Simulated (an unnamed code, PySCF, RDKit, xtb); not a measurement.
# Solving C3H2FMg−, step by step, part 2 of 2

Task: start from the formula C3H2FMg− (charge -1), draw up candidate structures, narrow them down in stages, and characterise the one that lies lowest at 298.15 K.

xtb, the unnamed code and PySCF; isolated molecules.

### Step 11. c068a at CCSD(T)/def2-SVPD

Contents of input.yaml:

```yaml
basis:
  gaussian: {orbitals: def2-SVPD}
crystal:
  periodic: [false, false, false]
  atoms:
    - {symbol: C, position_ang: [-1.479654, 1.680835, 0.451536]}
    - {symbol: C, position_ang: [-0.241493, 1.548939, 0.175286]}
    - {symbol: C, position_ang: [1.098774, 1.425129, -0.031217]}
    - {symbol: F, position_ang: [-5.166327, 1.753670, -0.256461]}
    - {symbol: Mg, position_ang: [-3.351360, 1.654313, -0.213370]}
    - {symbol: H, position_ang: [1.716121, 2.285376, -0.307283]}
    - {symbol: H, position_ang: [1.605937, 0.460997, 0.072074]}
total_charge: -1
correlation: {method: ccsd_t, frozen_orbitals: {Mg: 1, H: 0, F: 1, C: 1}}
```

On the command line:

```console
dft run input.yaml --threads 2 --pin off --max-ram 4350MiB --events-out events.jsonl --progress --plain --runs-dir runs
```

Standard output, cut to the lines that bear on the results:

```text
Warning: RAYON_NUM_THREADS=2 ignored (pool sized by the plan → 2); use --threads N
Functional definition: HF
  name "HF"
[...]
1147 factors; integrals over basis functions are off by at most 1.0e-3 eV
[...]
mean field -11253.63647749 eV, -413.5635125590 hartree, gradient 1.2e-6 eV, S^2 0.000000; 0 other end points of the search recorded, 0 dependent functions left out; unrestricted orbitals would lower it
5 core orbitals not correlated: weight in the atoms' cores, before any rotation towards them, 1.000 or more for the frozen orbitals, at most 0.000 for the correlated occupied ones
reference -11253.63647749 eV, -413.5635125590 hartree; 16, 16 occupied and 99, 99 virtual orbitals, 1147 factors
second order -18.08204654 eV of doubles, -0.00000000 eV of singles
cycle   1  -17.82642627 eV  change    2.6e-1 eV  update   1.3e-1
[...]
cycle  15  -18.49395648 eV  change   -1.7e-5 eV  update   7.5e-6
perturbative correction -0.82292890 eV, -0.0302420791 hartree
Total energy: -11272.95336287 eV, -414.2733950033 hartree
```

It took 7.8 s on 2 threads of AMD EPYC 9B45 (Zen 5), shared host; peak memory 0.75 GiB.

For c068a the log finds that unrestricted Hartree-Fock orbitals lie lower, a sign to watch the closed-shell reference there.

### Step 12. The ranking

Energies in kcal/mol from c921a; G adds the thermal terms to the CCSD(T)/def2-SVPD + MP2/def2-TZVPPD - MP2/def2-SVPD energy.

| label | SMILES | spin | B3LYP-D3(BJ)/def2-SVPD | HF/def2-SVPD | MP2/def2-SVPD | CCSD(T)/def2-SVPD + MP2/def2-TZVPPD - MP2/def2-SVPD | G | share at equilibrium | T1 |
| --- | --- | --- | --- | --- | --- | --- | --- | --- | --- |
| c921a | [F][Mg]12[C][C]1[CH2]2 ‡ | singlet | 0.0 | 0.0 | 0.0 | 0.0 | 0.0 | 100.0 % | 0.015 |
| c068a | [CH2-]C#[C][Mg][F] | singlet | 4.3 | 11.9 | 9.6 | 11.3 | 9.6 | < 0.1 % | 0.019 |
| c174a | [CH2-]C#[C][Mg][F] | triplet | 12.9 | -11.4 | 26.6 | 19.8 | 16.4 | < 0.1 % | 0.028 |

‡ marks the bonded skeleton alone, with all bonds drawn single: no Lewis structure was assigned that passes a check against the bond lengths.

Lowest found: c921a, `[F][Mg]12[C][C]1[CH2]2` ‡, a singlet of point group Cs. Bond lengths: C1–C2 1.262 Å, C2–C3 1.462 Å, C1–Mg5 2.248 Å, C2–Mg5 2.091 Å, C3–Mg5 2.232 Å, F4–Mg5 1.815 Å, C3–H6 1.101 Å, C3–H7 1.101 Å. Some angles: C1–C2–C3 155.5°, C1–C2–Mg5 80.0°, C3–C2–Mg5 75.5°, C2–C1–Mg5 66.4°, C2–C3–Mg5 65.1°, C1–Mg5–C2 33.6°, C1–Mg5–C3 72.9°, C1–Mg5–F4 141.6°, C2–Mg5–C3 39.4°, C2–Mg5–F4 175.2°.

```xyz
7

C    -2.4815    2.2068    0.7855
C    -1.3818    2.4705    0.2260
C    -0.0994    2.1568   -0.4027
F    -1.3310   -1.4305    0.3502
Mg   -1.2811    0.3817    0.2558
H     0.7874    2.5106    0.1466
H    -0.0160    2.4490   -1.4615
```

‡ marks the bonded skeleton alone, with all bonds drawn single: no Lewis structure was assigned that passes a check against the bond lengths.

### Step 13. Density, orbitals and dipole (PBE0/def2-TZVPD)

Contents of input.yaml:

```yaml
crystal:
  periodic: [false, false, false]
  atoms:
    - {symbol: C, position_ang: [-2.481483, 2.206849, 0.785525]}
    - {symbol: C, position_ang: [-1.381846, 2.470527, 0.225986]}
    - {symbol: C, position_ang: [-0.099361, 2.156763, -0.402749]}
    - {symbol: F, position_ang: [-1.331000, -1.430527, 0.350190]}
    - {symbol: Mg, position_ang: [-1.281085, 0.381691, 0.255769]}
    - {symbol: H, position_ang: [0.787367, 2.510635, 0.146579]}
    - {symbol: H, position_ang: [-0.016044, 2.449049, -1.461473]}
basis:
  gaussian: {orbitals: def2-TZVPD}
total_charge: -1
hamiltonian: {xc: {name: PBE0}}
output: {forces: true, orbitals: {seedname: orbitals}}
```

On the command line:

```console
dft run input.yaml --threads 2 --pin off --max-ram 4350MiB --events-out events.jsonl --progress --plain --runs-dir runs
```

Standard output, cut to the lines that bear on the results:

```text
Warning: RAYON_NUM_THREADS=2 ignored (pool sized by the plan → 2); use --threads N
Functional definition: PBE0
  name "PBE0"
[...]
1129 factors; their error is unknown
[...]
mean field -11298.28457643 eV, -415.2042999315 hartree, gradient 5.0e-5 eV, S^2 0.000000; 0 other end points of the search recorded, 0 dependent functions left out
[...]
reference -11298.28462004 eV, -415.2043015340 hartree; 21, 21 occupied and 183, 183 virtual orbitals, 1129 factors
[...]
Atom 2 at    -0.099361     2.156763    -0.402749 Å, force    -0.015434     0.129459     0.002805 eV/Å
Atom 3 at    -1.331000    -1.430527     0.350190 Å, force     0.009978     0.274054    -0.015472 eV/Å
Atom 4 at    -1.281085     0.381691     0.255769 Å, force    -0.052009     0.095041     0.022240 eV/Å
Atom 5 at     0.787367     2.510635     0.146579 Å, force    -0.215752    -0.068001    -0.114223 eV/Å
Atom 6 at    -0.016044     2.449049    -1.461473 Å, force    -0.036335    -0.054349     0.244807 eV/Å
Dipole moment:     0.607421    -0.398889    -0.288165 e Å
```

It took 1.9 s on 2 threads of AMD EPYC 9B45 (Zen 5), shared host.

### Step 14. Frequencies after a tight-binding relaxation (GFN2-xTB)

Contents of start.xyz:

```xyz
7
c921a
C     -2.481483     2.206849     0.785525
C     -1.381846     2.470527     0.225986
C     -0.099361     2.156763    -0.402749
F     -1.331000    -1.430527     0.350190
Mg    -1.281085     0.381691     0.255769
H      0.787367     2.510635     0.146579
H     -0.016044     2.449049    -1.461473
```

On the command line:

```console
xtb start.xyz --gfn 2 --ohess tight --chrg -1
```

Standard output, cut to the lines that bear on the results:

```text
[...]
         ::                     SUMMARY                     ::
         :::::::::::::::::::::::::::::::::::::::::::::::::::::
         :: total energy             -12.832011575176 Eh    ::
         :: gradient norm              0.000288594581 Eh/a0 ::
         :: HOMO-LUMO gap              1.347037139560 eV    ::
         ::.................................................::
         :: SCC energy               -12.984134901017 Eh    ::
         :: -> isotropic ES            0.185852414309 Eh    ::
         :: -> anisotropic ES          0.007302600431 Eh    ::
         :: -> anisotropic XC          0.006156663265 Eh    ::
         :: -> dispersion             -0.003932839987 Eh    ::
         :: repulsion energy           0.152123325841 Eh    ::
         :: add. restraining           0.000000000000 Eh    ::
         :: total charge              -1.000000000000 e     ::
         :::::::::::::::::::::::::::::::::::::::::::::::::::::
[...]
          | TOTAL ENERGY              -12.832011575214 Eh   |
          | TOTAL ENTHALPY            -12.791719386138 Eh   |
          | TOTAL FREE ENERGY         -12.830723904101 Eh   |
          | GRADIENT NORM               0.000288932045 Eh/α |
[...]
```

### Step 15. Electronic excitations (TD-CAM-B3LYP/def2-SVPD)

An in-house driver calls PySCF's response routines at TD-CAM-B3LYP/def2-SVPD; it has no typed input.

Standard output:

```text
coarse grid: 7208 points
cycle   1  E = -414.9527308308  dE =  3.439e-01  |g| = 7.675e-01  |ddm| = 4.848e+00
cycle   2  E = -414.8617192698  dE =  9.101e-02  |g| = 1.136e+00  |ddm| = 3.021e+00
cycle   3  E = -415.0970260029  dE = -2.353e-01  |g| = 1.056e-01  |ddm| = 1.339e+00
cycle   4  E = -415.0999497395  dE = -2.924e-03  |g| = 3.247e-02  |ddm| = 2.428e-01
cycle   5  E = -415.1002651668  dE = -3.154e-04  |g| = 9.191e-03  |ddm| = 1.029e-01
cycle   6  E = -415.1002812669  dE = -1.610e-05  |g| = 6.129e-03  |ddm| = 2.156e-02
cycle   7  E = -415.1002918779  dE = -1.061e-05  |g| = 4.588e-04  |ddm| = 1.403e-02
cycle   8  E = -415.1002920625  dE = -1.846e-07  |g| = 1.583e-04  |ddm| = 3.077e-03
final grid: 67504 points
cycle   9  E = -415.1529229398  dE = -1.732e-05  |g| = 1.667e-03  |ddm| = 3.547e-02
cycle  10  E = -415.1529230657  dE = -1.259e-07  |g| = 1.594e-03  |ddm| = 6.892e-03
cycle  11  E = -415.1529236957  dE = -6.300e-07  |g| = 4.668e-04  |ddm| = 3.154e-03
cycle  12  E = -415.1529237457  dE = -4.996e-08  |g| = 1.885e-04  |ddm| = 1.096e-03
cycle  13  E = -415.1529237567  dE = -1.108e-08  |g| = 3.330e-05  |ddm| = 4.260e-04
cycle  14  E = -415.1529237572  dE = -4.445e-10  |g| = 1.638e-05  |ddm| = 1.481e-04
converged SCF energy = -415.1529237572

Static polarisability (au): isotropic 68.236, principal 52.675 69.913 82.121

Singlet excitations
state   eV       nm        f      main configurations
  1   3.0539    406.0   0.03141   H->L 0.75, H->L+3 0.14
  2   3.6980    335.3   0.00975   H->L+1 0.93
  3   4.0134    308.9   0.00676   H->L+2 0.88
  4   4.2675    290.5   0.04325   H->L+3 0.81, H->L 0.16
  5   4.4506    278.6   0.01516   H-1->L 0.69, H-1->L+3 0.19
  6   4.9058    252.7   0.01944   H-2->L 0.73, H-2->L+3 0.19
  7   5.3168    233.2   0.00389   H-1->L+1 0.90
  8   5.3670    231.0   0.00228   H->L+4 0.65, H->L+7 0.25

Triplet excitations (Tamm-Dancoff, eV): 2.6830 3.6781 3.9385
```

The roots found:

| excited state | energy (eV) | strength |
| --- | --- | --- |
| 1 | 3.054 | 0.0314 |
| 2 | 3.698 | 0.0097 |
| 3 | 4.013 | 0.0068 |
| 4 | 4.268 | 0.0432 |
| 5 | 4.451 | 0.0152 |
| 6 | 4.906 | 0.0194 |
| 7 | 5.317 | 0.0039 |
| 8 | 5.367 | 0.0023 |

### Step 16. NMR shieldings (GIAO PBE0/pcSseg-1)

An in-house driver calls PySCF's response routines at GIAO PBE0/pcSseg-1; it has no typed input.

Standard output:

```text
coarse grid: 7208 points
cycle   1  E = -414.8624648609  dE =  3.693e-01  |g| = 8.599e-01  |ddm| = 2.716e+00
cycle   2  E = -414.7070440489  dE =  1.554e-01  |g| = 1.292e+00  |ddm| = 2.234e+00
cycle   3  E = -415.0205400804  dE = -3.135e-01  |g| = 1.391e-01  |ddm| = 1.304e+00
cycle   4  E = -415.0241428706  dE = -3.603e-03  |g| = 7.493e-02  |ddm| = 2.049e-01
cycle   5  E = -415.0253571789  dE = -1.214e-03  |g| = 3.208e-02  |ddm| = 8.641e-02
cycle   6  E = -415.0256029428  dE = -2.458e-04  |g| = 3.447e-03  |ddm| = 3.431e-02
cycle   7  E = -415.0256063361  dE = -3.393e-06  |g| = 7.149e-04  |ddm| = 6.292e-03
final grid: 67504 points
cycle   8  E = -415.0626830411  dE = -1.749e-05  |g| = 5.308e-03  |ddm| = 1.777e-02
cycle   9  E = -415.0626798871  dE =  3.154e-06  |g| = 6.176e-03  |ddm| = 1.374e-02
cycle  10  E = -415.0626894694  dE = -9.582e-06  |g| = 1.499e-03  |ddm| = 7.201e-03
cycle  11  E = -415.0626900393  dE = -5.699e-07  |g| = 3.114e-04  |ddm| = 1.694e-03
cycle  12  E = -415.0626900636  dE = -2.430e-08  |g| = 5.140e-05  |ddm| = 3.398e-04
cycle  13  E = -415.0626900641  dE = -4.891e-10  |g| = 2.535e-05  |ddm| = 8.410e-05
converged SCF energy = -415.0626900641

GIAO shielding tensors (ppm)
atom      isotropic    diamagn.    paramagn.     s11        s22        s33       span
  0 C       -0.053     281.388    -281.441   -130.166    -89.545    219.552    349.718
  1 C       42.840     270.727    -227.887   -106.818    -56.870    292.207    399.024
  2 C      202.975     254.467     -51.492    170.699    215.127    223.098     52.399
  3 F      458.494     476.321     -17.827    396.252    464.174    515.056    118.804
  4 Mg     509.646     713.028    -203.382    469.767    525.721    533.450     63.683
  5 H       31.340      31.751      -0.410     25.924     31.156     36.941     11.017
  6 H       31.340      31.361      -0.020     25.924     31.156     36.942     11.018
```

Isotropic shieldings (absolute, not shifts):

| atoms | shielding (ppm) |
| --- | --- |
| C1 | -0.1 |
| C2 | 42.8 |
| C3 | 203.0 |
| F4 | 458.5 |
| Mg5 | 509.6 |
| H6 | 31.34 |
| H7 | 31.34 |

### Step 17. One electron fewer at the same geometry (PBE0/def2-TZVPD)

Contents of input.yaml:

```yaml
basis:
  gaussian: {orbitals: def2-TZVPD}
crystal:
  periodic: [false, false, false]
  atoms:
    - symbol: C
      position_ang: [-2.481483, 2.206849, 0.785525]
    - symbol: C
      position_ang: [-1.381846, 2.470527, 0.225986]
    - symbol: C
      position_ang: [-0.099361, 2.156763, -0.402749]
    - symbol: F
      position_ang: [-1.331000, -1.430527, 0.350190]
    - symbol: Mg
      position_ang: [-1.281085, 0.381691, 0.255769]
    - symbol: H
      position_ang: [0.787367, 2.510635, 0.146579]
    - symbol: H
      position_ang: [-0.016044, 2.449049, -1.461473]
magnetization: {spin_polarized: true, initial_magnetization: 1}
hamiltonian: {xc: {name: PBE0}}
```

On the command line:

```console
dft run input.yaml --threads 2 --pin off --max-ram 4350MiB --events-out events.jsonl --progress --plain --runs-dir runs
```

Standard output, cut to the lines that bear on the results:

```text
Warning: RAYON_NUM_THREADS=2 ignored (pool sized by the plan → 2); use --threads N
[... 2 set-up lines as earlier in the session ...]
[...]
1129 factors; their error is unknown
[...]
mean field -11295.53068453 eV, -415.1030962708 hartree, gradient 2.0e-5 eV, S^2 0.774264; 2 other end points of the search recorded, 0 dependent functions left out
reference -11295.53072747 eV, -415.1030978490 hartree; 21, 20 occupied and 183, 184 virtual orbitals, 1129 factors
Total energy: -11295.53072747 eV, -415.1030978490 hartree
```

Run time: 3.6 s. Hardware: 2 threads of AMD EPYC 9B45 (Zen 5), shared host; peak memory 0.57 GiB.

Difference from the parent: 2.75 eV.

### Step 18. The triplet at the same geometry (PBE0/def2-TZVPD)

Contents of input.yaml:

```yaml
crystal:
  periodic: [false, false, false]
  atoms:
    - {symbol: C, position_ang: [-2.481483, 2.206849, 0.785525]}
    - {symbol: C, position_ang: [-1.381846, 2.470527, 0.225986]}
    - {symbol: C, position_ang: [-0.099361, 2.156763, -0.402749]}
    - {symbol: F, position_ang: [-1.331000, -1.430527, 0.350190]}
    - {symbol: Mg, position_ang: [-1.281085, 0.381691, 0.255769]}
    - {symbol: H, position_ang: [0.787367, 2.510635, 0.146579]}
    - {symbol: H, position_ang: [-0.016044, 2.449049, -1.461473]}
basis:
  gaussian: {orbitals: def2-TZVPD}
total_charge: -1
hamiltonian: {xc: {name: PBE0}}
magnetization: {spin_polarized: true, initial_magnetization: 2}
```

On the command line:

```console
dft run input.yaml --threads 2 --pin off --max-ram 4350MiB --events-out events.jsonl --progress --plain --runs-dir runs
```

Standard output, cut to the lines that bear on the results:

```text
Warning: RAYON_NUM_THREADS=2 ignored (pool sized by the plan → 2); use --threads N
[... 2 set-up lines as earlier in the session ...]
[...]
1129 factors; their error is unknown
[...]
mean field -11295.74111547 eV, -415.1108294650 hartree, gradient 3.9e-5 eV, S^2 2.016932; 5 other end points of the search recorded, 0 dependent functions left out
reference -11295.74116082 eV, -415.1108311316 hartree; 22, 20 occupied and 182, 184 virtual orbitals, 1129 factors
Total energy: -11295.74116082 eV, -415.1108311316 hartree
```

Wall time 4.5 s (2 threads of AMD EPYC 9B45 (Zen 5), shared host); peak memory 0.58 GiB.

It lies 2.54 eV above the singlet.

### Step 19. Stability of the closed-shell solution (PBE0/def2-SVP)

Contents of geometry.xyz:

```xyz
7
C3H2FMg
C     -2.481483     2.206849     0.785525
C     -1.381846     2.470527     0.225986
C     -0.099361     2.156763    -0.402749
F     -1.331000    -1.430527     0.350190
Mg    -1.281085     0.381691     0.255769
H      0.787367     2.510635     0.146579
H     -0.016044     2.449049    -1.461473
```

Contents of calc.py:

```python
from pyscf import gto, dft

mol = gto.Mole()
mol.atom = 'geometry.xyz'
mol.verbose = 3
mol.charge = -1
mol.basis = 'def2-svp'
mol.max_memory = 3100
mol.spin = 0
mol.build()

calc0 = dft.RKS(mol)
calc0.xc = 'pbe0'
calc0 = calc0.density_fit(auxbasis='def2-universal-jkfit')
calc0.grids.level = 3
calc0.max_cycle = 100
calc0.kernel()
if not calc0.converged:
    calc0 = calc0.newton().run(calc0.mo_coeff, calc0.mo_occ)

e_tot = calc0.e_tot
print('E(%s) = %.9f' % ('PBE0', e_tot))
mo_i, mo_e, stable_i, stable_e = calc0.stability(internal=True, external=True, return_status=True)
print('stable: internal', stable_i, 'external', stable_e)
```

On the command line:

```console
OMP_NUM_THREADS=2 python calc.py
```

Standard output:

```text
converged SCF energy = -414.873429789986
E(PBE0) = -414.873429790
<class 'pyscf.df.df_jk.DFRKS'> wavefunction is stable in the internal stability analysis
<class 'pyscf.df.df_jk.DFRKS'> wavefunction is stable in the real -> complex stability analysis
<class 'pyscf.df.df_jk.DFRKS'> wavefunction is stable in the RHF/RKS -> UHF/UKS stability analysis
stable: internal True external True
```

### Step 20. Outcome

This closing draws on all 2 parts.

| quantity | value |
| --- | --- |
| lowest structure found | [F][Mg]12[C][C]1[CH2]2 ‡, singlet, Cs |
| next finalist | [CH2-]C#[C][Mg][F], singlet, 9.6 kcal/mol higher in G |
| share at equilibrium, among the finalists | 100.0 % |
| funnel | 100 starts, 69 minima at GFN2-xTB, 19 screening runs, 3 relaxed, 3 ranked |
| harmonic wavenumbers, lowest and highest (B3LYP-D3(BJ)/def2-SVPD) | 162 and 3062 cm⁻¹ |
| rotational constants, same geometry | 0.3297, 0.09062, 0.07208 cm⁻¹ |
| HOMO energy (PBE0/def2-TZVPD) | -0.84 eV |
| LUMO energy (PBE0/def2-TZVPD) | 3.04 eV |
| HOMO–LUMO gap (to an unbound level, set by the basis) (PBE0/def2-TZVPD) | 3.88 eV |
| lowest excitation (TD-CAM-B3LYP/def2-SVPD) | 3.05 eV (f = 0.031) |
| strongest of the states computed, same level | 4.27 eV (f = 0.043) |
| lowest triplet excitation, same level, Tamm-Dancoff | 2.68 eV |
| vertical detachment energy | 2.75 eV |
| vertical triplet less singlet | +2.54 eV |

The search ends on `[F][Mg]12[C][C]1[CH2]2` ‡. The next finalist is drawn with the same bonds, or is the same ion pair with the metal elsewhere. B3LYP-D3(BJ)/def2-SVPD and MP2/def2-SVPD already put its bonding pattern lowest among the structures in one piece; HF/def2-SVPD favours the triplet [CH2-]C#[C][Mg][F]. 4 minima inside the window were never screened. In an anion, excitations above the detachment energy lie in the continuum and hang on the basis, so they needn't be bound states. Lowest found is not proven lowest: the search is finite, and each finalist counts with one conformer. Patterns outside the rules of the enumeration were met only by chance.

‡ marks the bonded skeleton alone, with all bonds drawn single: no Lewis structure was assigned that passes a check against the bond lengths.
